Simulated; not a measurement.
# Ta6CN6: the cost of one run

Method: DFT PBE, scalar-relativistic, plane waves, PAW.

2 further runs of the same task are left out: 2 set aside as unsound or not needed.

## Step 1: Starting point

The structure is hexagonal, space group P-62m (No. 189). The conventional cell has a = 5.226 Å, b = 5.226 Å, c = 2.923 Å, α = 90.00°, β = 90.00°, γ = 120.00°. Ta (site symmetry -6) is surrounded by 6 N at 2.17 Å. Ta (site symmetry -62m) is surrounded by 3 N at 2.05 Å. Around N (site symmetry m2m) lie 5 Ta at 2.05 to 2.17 Å.

Coordinates:

```xyz
6
Lattice="5.2259 0.0000 0.0000 -2.6129 4.5258 0.0000 0.0000 0.0000 2.9226" Properties=species:S:1:pos:R:3 pbc="T T T"
Ta    0.0000    3.0172    1.4613
Ta    2.6129    1.5086    1.4613
Ta    0.0000    0.0000    0.0000
N     2.0511    0.0000    0.0000
N     1.5874    2.7494    0.0000
N    -1.0256    1.7763    0.0000
```

This cell was relaxed beforehand with the same method: volume 11.52 Å³/atom, gap on the mesh none (metal).

## Step 2: Relaxing the first end

The supercell's rows are 0 -1 0; -1 0 0; 0 0 -2 in vectors of the relaxed cell. Atom 13 is the C that will move.

Contents of input.yaml:

```yaml
crystal:
  lattice:
    - [2.6129454182, -4.5257542218, 0.0]
    - [-5.2258908365, 0.0, 0.0]
    - [0.0, 0.0, -5.8452939176]
  atoms:
    - { symbol: Ta, position: [0.3333333333, 0.6666666667, 0.25] }
    - { symbol: Ta, position: [0.3333333333, 0.6666666667, 0.75] }
    - { symbol: Ta, position: [0.6666666667, 0.3333333333, 0.25] }
    - { symbol: Ta, position: [0.6666666667, 0.3333333333, 0.75] }
    - { symbol: Ta, position: [0.0, 0.0, 0.5] }
    - { symbol: Ta, position: [0.0, 0.0, 0.0] }
    - { symbol: "N", position: [1.0, 0.6075052361, 0.5] }
    - { symbol: "N", position: [1.0, 0.6075052361, 0.0] }
    - { symbol: "N", position: [0.3924947639, 0.3924947639, 0.5] }
    - { symbol: "N", position: [0.3924947639, 0.3924947639, 0.0] }
    - { symbol: "N", position: [0.6075052361, 1.0, 0.5] }
    - { symbol: "N", position: [0.6075052361, 1.0, 0.0] }
    - { symbol: C, position: [0.3334267268, 0.6830825848, -0.0074698502] }
basis:
  ecutwfc: 420
  xc_grid: 2
kpoints:
  mp_grid: { grid: [5, 5, 4], shift: [0.0, 0.0, 0.5] }
hamiltonian:
  xc: pbe
scf:
  occupations: { method: gaussian, width: 0.1 }
output:
  forces: true
  stress: false
  eigenvalues: true
  write_density: true
  write_potential: true
  elf: true
  volumetric_format: npy
relax:
  adjacent_minimum: "off"
  f_tol: 0.02
  max_steps: 60
```

The run is started by

```sh
$ dft run input.yaml --threads 4 --pin off --max-ram 10240MiB --backend cpu --events-out ev --progress --plain --runs-dir out
```

Q: Estimate wall time and peak memory on 4 threads of Intel Xeon at 2.50GHz (Skylake/Cascade Lake), shared host.

About 16 min, with a peak of 0.76 GiB.
